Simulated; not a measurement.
# AgF (NiAs type): Wannier functions and tight-binding models, part 3 of 4

Where do the localised orbitals of AgF (NiAs type) sit, how far are they spread, and how do the settings change that? Plan: PBE, anion s p, 6×6×4; PBE, anion s p, 6×6×2; PBE, anion s p, 12×12×4; PBE, anion p, 6×6×4; PBE, metal d and anion p, 6×6×4; PBE, metal d, 6×6×4; r2SCAN, anion s p, 6×6×4; r2SCAN, metal d and anion p, 6×6×4; r2SCAN, anion p, 6×6×4; HSE06, anion s p, 6×6×4 (level, trial orbitals, Wannier mesh).

Plane waves, PAW.

**7. PBE, metal d, 6×6×4**

The input, input.yaml:

```yaml
crystal:
  lattice:
    - [3.1613430674, 0.0, 0.0]
    - [-1.5806715337, 2.7378034064, 0.0]
    - [0.0, 0.0, 6.6320387685]
  atoms:
    - { symbol: Ag, position: [0.0, 0.0, 0.0] }
    - { symbol: Ag, position: [0.0, 0.0, 0.5] }
    - { symbol: F, position: [0.3333333333, 0.6666666667, 0.25] }
    - { symbol: F, position: [0.6666666667, 0.3333333333, 0.75] }
kpoints:
  mp_grid: { grid: [9, 9, 4] }
  band_path:
    path:
      - [[0.0, 0.0, 0.0], [0.5, -7.594068722998e-18, 5.412415705209e-20], [0.3333333333333, 0.3333333333333, 1.082483141032e-19], [0.0, 0.0, 0.0], [-4.697588804685e-49, -2.501244229156e-36, 0.5], [0.5, -7.58402523272e-18, 0.5], [0.3333333333333, 0.3333333333333, 0.5], [-4.697588804685e-49, -2.501244229156e-36, 0.5]]
      - [[0.5, -7.58402523272e-18, 0.5], [0.5, -7.594068722998e-18, 5.412415705209e-20]]
      - [[0.3333333333333, 0.3333333333333, 0.5], [0.3333333333333, 0.3333333333333, 1.082483141032e-19]]
    npoints: 10
hamiltonian:
  xc: pbe
scf:
  occupations: { method: fermi_dirac, width: 0.02 }
  n_extra_bands: 6
output:
  forces: false
  stress: false
  eigenvalues: true
  wannier:
    kmesh: [6, 6, 4]
    projections: [{ species: Ag, l: d, shell: 4 }]
    minimise: true
    write_hr: true
    conv_tol: 1.0e-08
    max_iter: 3000
```

Started as:

```
$ dft run input.yaml --threads 4 --pin off --max-ram 3686MiB --backend cpu --events-out ev --progress --plain --runs-dir out
```

Log:

```text
Warning: RAYON_NUM_THREADS=4 ignored (pool sized by the plan → 4); use --threads N
scf.n_extra_bands = 6 over 26 filled bands (N_el = 52.0): the run solves 32 bands
Engine: dft, aarch64-unknown-linux-gnu
Pseudopotentials: kind: paw
Pseudopotential: Ag, paw, valence charge 19, recommended cutoff 420 eV (normal), Ag.paw
Pseudopotential: F, paw, valence charge 7, recommended cutoff 420 eV (normal), F.paw
Functional definition: PBE
  parameter kappa = 0.804
  parameter beta = 0.06672455060314922
  exchange = pbe_x(kappa = kappa, mu = beta*pi^2/3)
  correlation = pbe_c(beta = beta)
Crystal: 4 atoms, lattice volume = 57.401 Å³
Basis set: ecut = 420 eV, 1115 PW (Γ)
Bands: 32, of which v1, the nominal top of the filled ones, is band 26 counted from 1 (25 counted from 0)
Symmetry: 24 space group operations
Space group: P63/mmc (ITA 194), of the structure as read, at distance tolerance 3.9e-5 Å
k-points: 36 of 324
Non-local potential: Ag, projectors of the file, l = 0: 3, l = 1: 2, l = 2: 2, l = 3: 1
Non-local potential: F, projectors of the file, l = 0: 2, l = 1: 2, l = 2: 1
PAW form: soft (Blöchl's): semilocal exchange-correlation on the pseudo side does not see the compensation charge
PAW one-centre angular grid: Ag, 590 points (default); XC on 64 Gauss nodes
PAW one-centre angular grid: F, 110 points (default); XC on 64 Gauss nodes
Initial density: superposition of atomic densities (neutral atoms: chi_scale 0, normalization atom), corrected by the library's trained network
Initial wavefunctions: pseudopotential atomic-orbital guess
Functional: x = pbe(κ = 0.804, μ = 0.2195149727645171), c = pbe(β = 0.06672455060314922)
SCF iter   1: F=—  HF=-16795.900918 eV  |F-HF|=—  |Δ(HF+E_count)|=         —  Δρ=1.74e-3  dr2=9.12e-4  ethr=1.77e-3  ⟨swp⟩=5.4  Hψ=4200  notcnv=0
preconditioner: auto → LDOS  [insulator: Δε(μ)=0.072 eV  Ē_g=12.995 eV  σ=0.020 eV  W_gap=0.71  n_scr=22 (ndim 8)  ℏωp=29.4 eV  f_vac=0.042  D(μ)=0.46/eV (n_scr^D=2)  ε∞_Penn≈6.1  β→1.0]
SCF iter   2: F=—  HF=-16795.903138 eV  |F-HF|=—  |Δ(HF+E_count)|=   2.22e-3  Δρ=1.93e-3  dr2=1.36e-3  ethr=1.75e-6  ⟨swp⟩=2.0  Hψ=2535  notcnv=0  defer=58
SCF iter   3: F=—  HF=-16795.902776 eV  |F-HF|=—  |Δ(HF+E_count)|=   3.63e-4  Δρ=5.09e-4  dr2=1.06e-4  ethr=1.75e-6  ⟨swp⟩=2.0  Hψ=2050  notcnv=0  defer=58
SCF iter   4: F=—  HF=-16795.902737 eV  |F-HF|=—  |Δ(HF+E_count)|=   3.88e-5  Δρ=1.07e-4  dr2=3.70e-6  ethr=2.04e-7  ⟨swp⟩=2.0  Hψ=1658  notcnv=0  defer=58
SCF iter   5: F=—  HF=-16795.902736 eV  |F-HF|=—  |Δ(HF+E_count)|=   4.42e-7  Δρ=1.09e-5  dr2=5.26e-8  ethr=7.11e-9  ⟨swp⟩=2.0  Hψ=1736  notcnv=0  defer=58
SCF iter   6: F=-16795.902736 eV  HF=-16795.902736 eV  |F-HF|=1.89e-10  |Δ(HF+E_count)|=   2.51e-8  Δρ=1.43e-6  dr2=6.51e-10  ethr=1.01e-10  ⟨swp⟩=4.4  Hψ=3653  notcnv=0
SCF 1 converged in 6 iterations: F = -16795.902736 eV  dr2 = 6.51e-10
NSCF: frozen V_eff on 93 k-points
NSCF: frozen V_eff on 25 k-points
WARN: eigensolver did not converge (k=1): 1 band(s) unlocked after 20 sweeps at ethr=1.29e-12 eV (storage-precision floor; scheduled 1.00e-12 eV) (lowest unlocked band 31, counted from 0; max residual 3.43e-5 eV among the unlocked bands, 3.43e-5 eV over every band; other slots of this pass that fall short are told together in one closing line; warning suppressed until the next SCF loop or pass starts)
the Wannier pass solved 25 of the 144 points of its mesh, and has the states at the others by symmetry: states obtained by the crystal's operations at points that were solved too leave a residual of 5.41e-13 eV (read by the count's bands and the next), within 5.56e-6 eV
NSCF: frozen V_eff on 25 k-points
the Wannier pass solved 25 of the 144 points of its mesh, and has the states at the others by symmetry: states obtained by the crystal's operations at points that were solved too leave a residual of 7.10e-13 eV (read by the count's bands and the next), within 5.56e-6 eV
SCF converged after 6 iterations
Free energy (F): -16795.902736 eV
Harris-Foulkes:  -16795.902736 eV  (|F-HF|=1.89e-10)
Internal energy: -16795.901856 eV  (E = F + TS)
E sigma→0 (E₀):  -16795.902296 eV
Entropy (-TS):   -0.000880 eV (-0.220 meV/atom)
Fermi energy:    9.765859 eV
--- Per-component energies (eV) ---
  E_band       = -649.103903
  E_kinetic    = 1468.581269
  E_local      = -6064.428890  (includes V_loc(G=0)·N_el)
  E_nonlocal   = 316.039435
  E_hartree    = 2632.388495
  E_xc         = -525.136243
  E_vxc        = -668.545633  (∫ρ·V_xc dr)
  E_paw        = -8211.839911  (= ΣΔE_a)
  E_vpaw       = -965.531940  (= ΣTr[D̂ρ^β])
  E_aug_tail   = 0.004597  (compensation charges beyond the density's cutoff)
  E_ewald      = -6411.510609
  E_smearing   = -0.000880  (= −TS)
  E_closure    = 0.000000  (closes the sum)
  Σ components = -16795.902736   (vs F -16795.902736, Δ=0.00e0)
--- Band table (eV; the first three rows and the last of 36) ---
  k-point 0: bands = ["-79.4984", "-79.4977", "-43.0436", "-43.0436", "-43.0425", "-43.0425", "-43.0040", "-42.9875", "-12.3699", "-12.2575", "4.0457", "5.9017", "5.9017", "6.0428", "6.8346", "6.8995", "6.8995", "7.6897", "7.6897", "7.9324", "7.9324", "8.0903", "8.5230", "8.5230", "9.2670", "9.2877", "9.2877", "14.0369", "15.1692", "23.2217", "25.2007", "26.3846"]
  k-point 1: bands = ["-79.4983", "-79.4978", "-43.0434", "-43.0434", "-43.0427", "-43.0427", "-43.0016", "-42.9899", "-12.3536", "-12.2741", "4.2313", "5.5030", "5.9976", "5.9976", "6.6482", "6.6482", "7.1696", "7.8539", "7.8539", "7.9470", "7.9473", "7.9473", "8.6101", "8.6101", "9.1745", "9.1745", "9.8015", "12.6592", "16.7572", "21.3730", "26.6852", "26.6852"]
  k-point 2: bands = ["-79.4981", "-79.4981", "-43.0430", "-43.0430", "-43.0430", "-43.0430", "-42.9957", "-42.9957", "-12.3141", "-12.3141", "4.7562", "4.7562", "6.2685", "6.2685", "6.2685", "6.2685", "7.5957", "7.5957", "7.9585", "7.9585", "7.9585", "7.9585", "8.8880", "8.8880", "8.8880", "8.8880", "11.0661", "11.0661", "18.9836", "18.9836", "27.5409", "27.5409"]
  k-point 35: bands = ["-79.4947", "-79.4947", "-43.0736", "-43.0736", "-43.0735", "-43.0735", "-42.9900", "-42.9900", "-12.1071", "-12.1071", "5.0157", "5.0157", "5.3261", "5.3261", "5.4338", "5.4338", "7.8747", "7.8747", "8.1690", "8.1690", "8.4156", "8.4156", "8.5920", "8.5920", "9.7393", "9.7393", "16.9052", "16.9052", "17.5321", "17.5321", "18.3729", "18.3729"]
Wannier search: line search 1 of at most 3000: gauge-dependent spread (as the search counts it) 0.1736191 Å², largest recent change 2.4e-2 Å² and fall left 1.3e-5 Å² against conv_tol 1.0e-8 Å², 0 stops escaped
```

Wall time 8.1 s (4 threads of Arm Neoverse N1, shared host); peak memory 0.39 GiB.

The eigensolver's warning concerns residuals under 0.0001 eV, too small to move the results.

wannier.win, as written (k points left out):

```
! dft wannier90 interface
! projections by site (counted from 0) and shell: 0 4D, 1 4D
! states of the run's bands (counted from 1): combinations of 11-27
! their least projectability: 0.8256
num_bands = 10
num_wann  = 10
num_iter  = 2000
conv_tol = 1e-8
conv_window = 5
guiding_centres = true
write_hr = true

begin unit_cell_cart
Ang
  3.1613430673733145  0.0  0.0
  -1.5806715336866572  2.7378034064231103  0.0
  0.0  0.0  6.6320387685
end unit_cell_cart

begin atoms_frac
Ag  0.0  0.0  0.0
Ag  0.0  0.0  0.5
F  0.3333333333333333  0.6666666666666666  0.25
F  0.6666666666666666  0.3333333333333333  0.75
end atoms_frac

mp_grid = 6 6 4
```

wannier.win names the bands that the functions span: combinations of 11-27 (counted from 1; 26 are filled by count, though the bands overlap). Combinations are drawn from entangled bands, so such a model needn't follow any one band.

The head of wannier.spreads.toml:

```toml
omega_i_ang2 = 11.45490900349877
omega_d_ang2 = 0.0000000000000000010976250637614287
omega_od_ang2 = 0.16979911937196238
omega_total_ang2 = 11.624708122870732
least_projectability = 0.8255993633349996
b_vectors_match_mmn = true
n_iter = 40
converged = true
rejected_fitted_steps = 0
```

The functions (centres in Å, on-site energies from the highest level of the last filled band):

| n | x | y | z | spread (Å²) | on-site (eV) | nearest atoms | distance (Å) |
| --- | --- | --- | --- | --- | --- | --- | --- |
| 1 | 0.000 | 0.000 | 0.000 | 1.041 | -1.652 | Ag1 | 0.00 |
| 2 | 0.000 | 0.000 | 0.000 | 1.349 | -1.157 | Ag1 | 0.00 |
| 3 | 0.000 | 0.000 | 0.000 | 1.347 | -1.158 | Ag1 | 0.00 |
| 4 | 0.000 | 0.000 | 0.000 | 1.035 | -1.654 | Ag1 | 0.00 |
| 5 | 0.000 | 0.000 | 0.000 | 1.041 | -1.652 | Ag1 | 0.00 |
| 6 | 0.000 | 0.000 | 3.316 | 1.041 | -1.652 | Ag2 | 0.00 |
| 7 | 0.000 | 0.000 | 3.316 | 1.349 | -1.157 | Ag2 | 0.00 |
| 8 | 0.000 | 0.000 | 3.316 | 1.347 | -1.158 | Ag2 | 0.00 |
| 9 | 0.000 | 0.000 | 3.316 | 1.035 | -1.654 | Ag2 | 0.00 |
| 10 | 0.000 | 0.000 | 3.316 | 1.041 | -1.651 | Ag2 | 0.00 |

The largest hoppings ⟨m, 0|H|n, R⟩, one of each Hermitian pair (signs follow the phases of the functions):

| m | n | R | distance (Å) | t (eV) |
| --- | --- | --- | --- | --- |
| 10 | 10 | 0 1 0 | 3.16 | -0.291 |
| 5 | 5 | 0 1 0 | 3.16 | -0.291 |
| 1 | 1 | 1 1 0 | 3.16 | -0.291 |
| 6 | 6 | 1 1 0 | 3.16 | -0.291 |
| 9 | 9 | 1 0 0 | 3.16 | -0.290 |
| 4 | 4 | 1 0 0 | 3.16 | -0.290 |
| 4 | 4 | 0 1 0 | 3.16 | 0.067 |
| 9 | 9 | 0 1 0 | 3.16 | 0.067 |

Interpolated bands at the corners of the path, eV from the highest level of the last filled band (the lowest 2 left out):

| point | e3 | e4 | e5 | e6 | e7 | e8 | e9 | e10 |
| --- | --- | --- | --- | --- | --- | --- | --- | --- |
| Γ | -2.05 | -1.85 | -1.85 | -1.69 | -1.28 | -1.28 | -1.22 | -1.22 |
| M | -1.91 | -1.74 | -1.37 | -1.29 | -1.14 | -0.98 | -0.97 | -0.96 |
| K | -1.79 | -1.79 | -1.38 | -1.22 | -1.22 | -1.03 | -0.94 | -0.94 |
| Γ | -2.05 | -1.85 | -1.85 | -1.69 | -1.28 | -1.28 | -1.22 | -1.22 |
| A | -1.81 | -1.81 | -1.81 | -1.81 | -1.06 | -1.06 | -1.06 | -1.06 |
| L | -1.29 | -1.29 | -1.05 | -1.05 | -1.03 | -1.03 | -0.82 | -0.82 |
| H | -1.57 | -1.57 | -1.50 | -1.50 | -1.32 | -1.32 | -1.16 | -1.16 |
| A | -1.81 | -1.81 | -1.81 | -1.81 | -1.06 | -1.06 | -1.06 | -1.06 |
| L | -1.29 | -1.29 | -1.05 | -1.05 | -1.03 | -1.03 | -0.82 | -0.82 |
| M | -1.91 | -1.74 | -1.37 | -1.29 | -1.14 | -0.98 | -0.97 | -0.96 |
| H | -1.57 | -1.57 | -1.50 | -1.50 | -1.32 | -1.32 | -1.16 | -1.16 |
| K | -1.79 | -1.79 | -1.38 | -1.22 | -1.22 | -1.03 | -0.94 | -0.94 |

Along the path each interpolated band stays within 0.03, 0.09, 0.26, 0.25, 0.19, 0.19, 0.21, 0.21, 0.32, 0.38 eV of the nearest computed level, from the lowest band up.

**8. r2SCAN, anion s p, 6×6×4**

input.yaml, as its differences from that of step 7:

```diff
@@ -19,3 +19,3 @@
 hamiltonian:
-  xc: pbe
+  xc: r2scan
 scf:
@@ -29,3 +29,3 @@
     kmesh: [6, 6, 4]
-    projections: [{ species: Ag, l: d, shell: 4 }]
+    projections: [{ species: F, l: s, shell: 2 }, { species: F, l: p, shell: 2 }]
     minimise: true
```

Started as:

```
$ dft run input.yaml --threads 4 --pin off --max-ram 3686MiB --backend cpu --events-out ev --progress --plain --runs-dir out
```

Log, cut to the lines that bear on the results:

```text
Warning: RAYON_NUM_THREADS=4 ignored (pool sized by the plan → 4); use --threads N
scf.n_extra_bands = 6 over 26 filled bands (N_el = 52.0): the run solves 32 bands
[...]
Pseudopotentials: kind: paw
Pseudopotential: Ag, paw, valence charge 19, recommended cutoff 500 eV (meta_gga), Ag.paw
Pseudopotential: F, paw, valence charge 7, recommended cutoff 500 eV (meta_gga), F.paw
Functional definition: r2SCAN
[...]
Crystal: 4 atoms, lattice volume = 57.401 Å³
Basis set: ecut = 500 eV, 1441 PW (Γ), exchange–correlation on 96×96×200 points (64 copies of the dense FFT grid, shifted against one another)
Bands: 32, of which v1, the nominal top of the filled ones, is band 26 counted from 1 (25 counted from 0)
[...]
WARN: eigensolver did not converge (k=1): 2 band(s) unlocked after 20 sweeps at ethr=1.31e-12 eV (storage-precision floor; scheduled 1.00e-12 eV) (lowest unlocked band 30, counted from 0; max residual 2.34e-5 eV among the unlocked bands, 2.34e-5 eV over every band; other slots of this [...]
WARN: eigensolver did not converge in 2 slots of this pass, the one above among them; of largest residual over every band (k=1): 2 band(s) unlocked (lowest unlocked band 30, counted from 0; max residual 2.34e-5 eV among the unlocked bands, 2.34e-5 eV over every band); of lowest unlocked [...]
the Wannier pass solved 25 of the 144 points of its mesh, and has the states at the others by symmetry: states obtained by the crystal's operations at points that were solved too leave a residual of 5.36e-13 eV (read by the count's bands and the next), within 5.56e-6 eV
SCF converged after 7 iterations
Free energy (F): -16826.121513 eV
[...]
E sigma→0 (E₀):  -16826.121266 eV
Entropy (-TS):   -0.000493 eV (-0.123 meV/atom)
Fermi energy:    9.389030 eV
[...]
--- Band table (eV; the first three rows and the last of 36) ---
[...]
Wannier search: line search 1 of at most 3000: gauge-dependent spread (as the search counts it) 1.3735749 Å², largest recent change 3.2e-2 Å² and fall left 5.3e-3 Å² against conv_tol 1.0e-8 Å², 0 stops escaped
```

Run time: 9.9 s. Hardware: 4 threads of Arm Neoverse N1, shared host; peak memory 0.47 GiB.

The eigensolver's warning concerns residuals under 0.0001 eV, too small to move the results.

wannier.win names the bands that the functions span: 9-16 (counted from 1; 26 are filled).

The head of wannier.spreads.toml:

```toml
omega_i_ang2 = 9.414336252542654
omega_d_ang2 = 0.00315485167314152
omega_od_ang2 = 0.6864150185318243
omega_total_ang2 = 10.10390612274762
least_projectability = 0.5232534883349014
b_vectors_match_mmn = true
n_iter = 36
converged = true
rejected_fitted_steps = 0
```

The functions (centres in Å, on-site energies from the highest level of the last filled band):

| n | x | y | z | spread (Å²) | on-site (eV) | nearest atoms | distance (Å) |
| --- | --- | --- | --- | --- | --- | --- | --- |
| 1 | 0.273 | 1.983 | 1.750 | 1.231 | -9.140 | F3 | 0.33 |
| 2 | 1.854 | 0.755 | 5.066 | 1.231 | -9.140 | F4 | 0.33 |
| 3 | 0.000 | 1.825 | 1.381 | 1.358 | -8.873 | F3 | 0.28 |
| 4 | -0.273 | 1.983 | 1.750 | 1.231 | -9.140 | F3 | 0.33 |
| 5 | 0.000 | 1.510 | 1.750 | 1.231 | -9.140 | F3 | 0.33 |
| 6 | 1.581 | 0.913 | 4.697 | 1.358 | -8.873 | F4 | 0.28 |
| 7 | 1.307 | 0.755 | 5.066 | 1.231 | -9.140 | F4 | 0.33 |
| 8 | 1.581 | 1.228 | 5.066 | 1.231 | -9.140 | F4 | 0.33 |

Along the path each interpolated band stays within 0.00, 0.00, 0.01, 0.02, 0.03, 0.03, 0.02, 0.03 eV of the nearest computed level, from the lowest band up.

**9. r2SCAN, metal d and anion p, 6×6×4**

input.yaml, as its differences from that of step 8:

```diff
@@ -29,3 +29,3 @@
     kmesh: [6, 6, 4]
-    projections: [{ species: F, l: s, shell: 2 }, { species: F, l: p, shell: 2 }]
+    projections: [{ species: Ag, l: d, shell: 4 }, { species: F, l: p, shell: 2 }]
     minimise: true
```

Started as:

```
$ dft run input.yaml --threads 4 --pin off --max-ram 3686MiB --backend cpu --events-out ev --progress --plain --runs-dir out
```

Log, cut to the lines that bear on the results:

```text
Warning: RAYON_NUM_THREADS=4 ignored (pool sized by the plan → 4); use --threads N
scf.n_extra_bands = 6 over 26 filled bands (N_el = 52.0): the run solves 32 bands
[...]
Pseudopotentials: kind: paw
Pseudopotential: Ag, paw, valence charge 19, recommended cutoff 500 eV (meta_gga), Ag.paw
Pseudopotential: F, paw, valence charge 7, recommended cutoff 500 eV (meta_gga), F.paw
Functional definition: r2SCAN
[...]
Crystal: 4 atoms, lattice volume = 57.401 Å³
Basis set: ecut = 500 eV, 1441 PW (Γ), exchange–correlation on 96×96×200 points (64 copies of the dense FFT grid, shifted against one another)
Bands: 32, of which v1, the nominal top of the filled ones, is band 26 counted from 1 (25 counted from 0)
[...]
WARN: eigensolver did not converge (k=1): 2 band(s) unlocked after 20 sweeps at ethr=1.31e-12 eV (storage-precision floor; scheduled 1.00e-12 eV) (lowest unlocked band 30, counted from 0; max residual 2.34e-5 eV among the unlocked bands, 2.34e-5 eV over every band; other slots of this [...]
WARN: eigensolver did not converge in 2 slots of this pass, the one above among them; of largest residual over every band (k=1): 2 band(s) unlocked (lowest unlocked band 30, counted from 0; max residual 2.34e-5 eV among the unlocked bands, 2.34e-5 eV over every band); of lowest unlocked [...]
the Wannier pass solved 25 of the 144 points of its mesh, and has the states at the others by symmetry: states obtained by the crystal's operations at points that were solved too leave a residual of 5.36e-13 eV (read by the count's bands and the next), within 5.56e-6 eV
SCF converged after 7 iterations
Free energy (F): -16826.121513 eV
[...]
E sigma→0 (E₀):  -16826.121266 eV
Entropy (-TS):   -0.000493 eV (-0.123 meV/atom)
Fermi energy:    9.389030 eV
[...]
--- Band table (eV; the first three rows and the last of 36) ---
[...]
Wannier search: line search 1 of at most 3000: gauge-dependent spread (as the search counts it) 0.2430293 Å², largest recent change 9.0e-2 Å² and fall left 2.1e-5 Å² against conv_tol 1.0e-8 Å², 0 stops escaped
```

Run time: 12 s. Hardware: 4 threads of Arm Neoverse N1, shared host; peak memory 0.47 GiB.

The eigensolver's warning concerns residuals under 0.0001 eV, too small to move the results.

wannier.win names the bands that the functions span: 11-26 (counted from 1; 26 are filled).

The head of wannier.spreads.toml:

```toml
omega_i_ang2 = 11.241397493259058
omega_d_ang2 = 0.00025828578722999866
omega_od_ang2 = 0.23858759154679518
omega_total_ang2 = 11.480243370593083
least_projectability = 0.8596147516054575
b_vectors_match_mmn = true
n_iter = 37
converged = true
rejected_fitted_steps = 1
```

The functions (centres in Å, on-site energies from the highest level of the last filled band):

| n | x | y | z | spread (Å²) | on-site (eV) | nearest atoms | distance (Å) |
| --- | --- | --- | --- | --- | --- | --- | --- |
| 1 | 0.000 | 0.000 | 0.000 | 0.730 | -1.793 | Ag1 | 0.00 |
| 2 | 0.000 | 0.000 | 0.000 | 0.698 | -1.479 | Ag1 | 0.00 |
| 3 | 0.000 | 0.000 | 0.000 | 0.699 | -1.478 | Ag1 | 0.00 |
| 4 | 0.000 | 0.000 | 0.000 | 0.730 | -1.792 | Ag1 | 0.00 |
| 5 | 0.000 | 0.000 | 0.000 | 0.730 | -1.792 | Ag1 | 0.00 |
| 6 | 0.000 | 0.000 | 3.316 | 0.730 | -1.792 | Ag2 | 0.00 |
| 7 | 0.000 | 0.000 | 3.316 | 0.698 | -1.479 | Ag2 | 0.00 |
| 8 | 0.000 | 0.000 | 3.316 | 0.699 | -1.478 | Ag2 | 0.00 |
| 9 | 0.000 | 0.000 | 3.316 | 0.730 | -1.792 | Ag2 | 0.00 |
| 10 | 0.000 | 0.000 | 3.316 | 0.730 | -1.793 | Ag2 | 0.00 |
| 11 | 0.000 | 1.825 | 1.658 | 0.780 | -4.008 | F3 | 0.00 |
| 12 | -0.003 | 1.836 | 1.658 | 0.687 | -3.670 | F3 | 0.01 |
| 13 | 0.003 | 1.815 | 1.658 | 0.687 | -3.670 | F3 | 0.01 |
| 14 | 1.581 | 0.913 | 4.974 | 0.780 | -4.008 | F4 | 0.00 |
| 15 | 1.575 | 0.903 | 4.974 | 0.687 | -3.670 | F4 | 0.01 |
| 16 | 1.586 | 0.922 | 4.974 | 0.687 | -3.670 | F4 | 0.01 |

Along the path each interpolated band stays within 0.00, 0.01, 0.00, 0.00, 0.01, 0.00, 0.00, 0.00, 0.00, 0.00, 0.00, 0.00 and so on, 0.02 at most for the rest, eV of the nearest computed level, from the lowest band up.

(Continued in part 4 of 4.)
